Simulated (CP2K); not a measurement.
# InCl2F (SMILES [F][In]([Cl])[Cl]): PM3

What is the vertical ionisation energy of InCl2F at PM3? 

Program for the calculation: CP2K 2026.2.

7 further runs of the same task are left out: 3 that didn't finish, 4 set aside as unsound or not needed. Runs told in other sessions of the task aren't counted.

## 1. The structure to begin with

The species is InCl2F (4 atoms), meant as a singlet with charge 0. SMILES: `[F][In]([Cl])[Cl]`. Geometry: relaxed at PBE0-D4/def2-TZVP.

Bond lengths: F1–In2 1.926 Å, In2–Cl3 2.285 Å, In2–Cl4 2.285 Å. Angles: F1–In2–Cl3 117.6°, F1–In2–Cl4 117.6°, Cl3–In2–Cl4 124.8°.

## 2. A single-point energy at PM3

Contents of job.inp:

```
&GLOBAL
    PROJECT job
    RUN_TYPE ENERGY
    PRINT_LEVEL MEDIUM
&END
&FORCE_EVAL
    METHOD QS
    &DFT
        # Quickstep
        &QS
            METHOD PM3
            EPS_DEFAULT 1.0E-10
            &SE
                &COULOMB
                    CUTOFF [angstrom] 50
                    RC_RANGE [angstrom] 0
                &END
                &EXCHANGE
                    CUTOFF [angstrom] 50
                    RC_RANGE [angstrom] 0
                &END
            &END
        &END
        &POISSON
            PERIODIC NONE
            POISSON_SOLVER ANALYTIC
        &END
        &SCF
            SCF_GUESS ATOMIC
            EPS_SCF 1.0E-06
            MAX_SCF 150
            ADDED_MOS 4
            &DIAGONALIZATION
                ALGORITHM STANDARD
            &END
            &MIXING
                METHOD DIRECT_P_MIXING
                ALPHA 0.4
            &END
        &END
        &PRINT
            &MOMENTS
                PERIODIC F
                REFERENCE COM
                MAX_MOMENT 1
            &END
            &MO ON
                ENERGIES T
                OCCUPATION_NUMBERS T
                NDIGITS 6
                &EACH
                    QS_SCF 0
                &END
                ADD_LAST NUMERIC
            &END
            &HIRSHFELD OFF
            &END
        &END
    &END
    &SUBSYS
        &CELL
            ABC 10.6 10.9 11.2
            PERIODIC NONE
        &END
        &COORD
            F      0.230900     0.992100     1.678900
            In     0.019100     0.009200     0.035600
            Cl     1.200200    -1.933300    -0.195800
            Cl    -1.394700     0.871700    -1.539000
        &END
        &TOPOLOGY
            &CENTER_COORDINATES
            &END
        &END
    &END
&END
```

Launch:

```bash
$ OMP_NUM_THREADS=1 cp2k.psmp job.inp > job.out
```

Log:

```text
CP2K| version string:                                       CP2K version 2026.2
[...]
 GLOBAL| Method name                                                        CP2K
[...]
 GLOBAL| Run type                                                         ENERGY
[...]
                             - Atoms:                                          4
[...]
                             - Spherical basis functions:                     16
[...]
 Number of electrons:                                                         24
[...]
     1 P_Mix/Diag. 0.40E+00    0.0     0.50179399       -39.1328964282 -3.91E+01
[...]
    19 DIIS/Diag.  0.29E-06    0.0     0.00000094       -41.5205727673 -2.40E-11
  *** SCF run converged in    19 steps ***
  Core-core repulsion energy [eV]:                            888.01980849136851
  Core Hamiltonian energy [eV]:                             -1798.39816110726269
  Two-electron integral energy [eV]:                         -438.90778179605059
  Electronic energy [eV]:                                   -2017.85205200528776
  Total energy [eV]:                                        -1129.83224351391959
  Atomic reference energy [eV]:                              1125.73062827539002
  Heat of formation [kcal/mol]:                               -94.58550189014908
[...]
 SE_DIPOLE| Moment [Debye]          0.20481055       0.95120100       1.58984223
 SE_DIPOLE| Derivative [a.u.]       0.00000000       0.00000000       0.00000000
 ENERGY| Total FORCE_EVAL ( QS ) energy [hartree]            -41.520572767257420
[...]
```

Run time: 0.22 s. Hardware: 1 thread of Arm Neoverse V2, shared host.

## 3. The doublet cation

Contents of mol.inp:

```
&GLOBAL
   PROJECT_NAME mol
   RUN_TYPE ENERGY
   PRINT_LEVEL MEDIUM
&END
&FORCE_EVAL
   METHOD Quickstep
   &DFT
      CHARGE 1
      MULTIPLICITY 2
      SPIN_POLARIZED T
      &QS
         METHOD PM3
         EPS_DEFAULT 1.0E-10
         &SE
            &COULOMB
               CUTOFF [angstrom] 50
               RC_RANGE [angstrom] 0
            &END
            &EXCHANGE
               CUTOFF [angstrom] 50
               RC_RANGE [angstrom] 0
            &END
         &END
      &END
      &POISSON
         PERIODIC NONE
         POISSON_SOLVER ANALYTIC
      &END
      &SCF
         SCF_GUESS ATOMIC
         EPS_SCF 1.0E-06
         MAX_SCF 150
         ADDED_MOS 4
         &DIAGONALIZATION
            ALGORITHM STANDARD
         &END
         &MIXING
            METHOD DIRECT_P_MIXING
            ALPHA 0.4
         &END
      &END
      &PRINT
         &MOMENTS
            PERIODIC F
            REFERENCE COM
            MAX_MOMENT 1
         &END
         &MO ON
            ENERGIES T
            OCCUPATION_NUMBERS T
            NDIGITS 6
            &EACH
               QS_SCF 0
            &END
            ADD_LAST NUMERIC
         &END
         &HIRSHFELD OFF
         &END
      &END
   &END
   &SUBSYS
      &CELL
         ABC [angstrom] 10.6 10.9 11.2
         PERIODIC NONE
      &END
      &COORD
         F      0.230900     0.992100     1.678900
         In     0.019100     0.009200     0.035600
         Cl     1.200200    -1.933300    -0.195800
         Cl    -1.394700     0.871700    -1.539000
      &END
      &TOPOLOGY
         &CENTER_COORDINATES
         &END
      &END
   &END
&END
```

Launch:

```bash
$ OMP_NUM_THREADS=1 cp2k.psmp mol.inp > mol.out
```

Log:

```text
CP2K| version string:                                       CP2K version 2026.2
[...]
 GLOBAL| Method name                                                        CP2K
[...]
 GLOBAL| Run type                                                         ENERGY
[...]
                             - Atoms:                                          4
[...]
                             - Spherical basis functions:                     16
[...]
 Number of electrons:                                                         12
[...]
     1 P_Mix/Diag. 0.40E+00    0.0     0.30718911       -38.4335798733 -3.84E+01
[...]
    27 DIIS/Diag.  0.58E-06    0.0     0.00000080       -41.1214315658 -1.12E-11
  *** SCF run converged in    27 steps ***
  Core-core repulsion energy [eV]:                            888.01980849136851
  Core Hamiltonian energy [eV]:                             -1737.75775849348997
  Two-electron integral energy [eV]:                         -538.46621813170202
  Electronic energy [eV]:                                   -2006.99086755934104
  Total energy [eV]:                                        -1118.97105906797265
  Atomic reference energy [eV]:                              1125.73062827539002
  Heat of formation [kcal/mol]:                               155.87938138097226
[...]
 SE_DIPOLE| Moment [Debye]          0.65895747       3.04608804       5.09812066
 SE_DIPOLE| Derivative [a.u.]       0.00000000       0.00000000       0.00000000
 ENERGY| Total FORCE_EVAL ( QS ) energy [hartree]            -41.121431565795518
[...]
```

Run time: 0.24 s. Hardware: 1 thread of Arm Neoverse V2, shared host.

## 4. Outcome

Level: PM3.

| quantity | value |
| --- | --- |
| singlet InCl2F: total energy | -41.52057 Eh |
| singlet InCl2F: dipole moment | 1.86 D |
| singlet InCl2F: HOMO energy | -11.01 eV |
| singlet InCl2F: LUMO energy | -3.00 eV |
| singlet InCl2F: HOMO–LUMO gap | 8.01 eV |
| singlet InCl2F: heat of formation | -94.6 kcal/mol |
| doublet cation: total energy | -41.12143 Eh |
| doublet cation: HOMO energy (highest over α and β) | -15.46 eV |
| doublet cation: LUMO energy (lowest over α and β) | -10.69 eV |
| doublet cation: heat of formation | 155.9 kcal/mol |
| vertical ionisation energy (to the doublet cation) | 10.861 eV |

In words: Removing an electron at fixed nuclei costs 10.86 eV (250 kcal/mol).
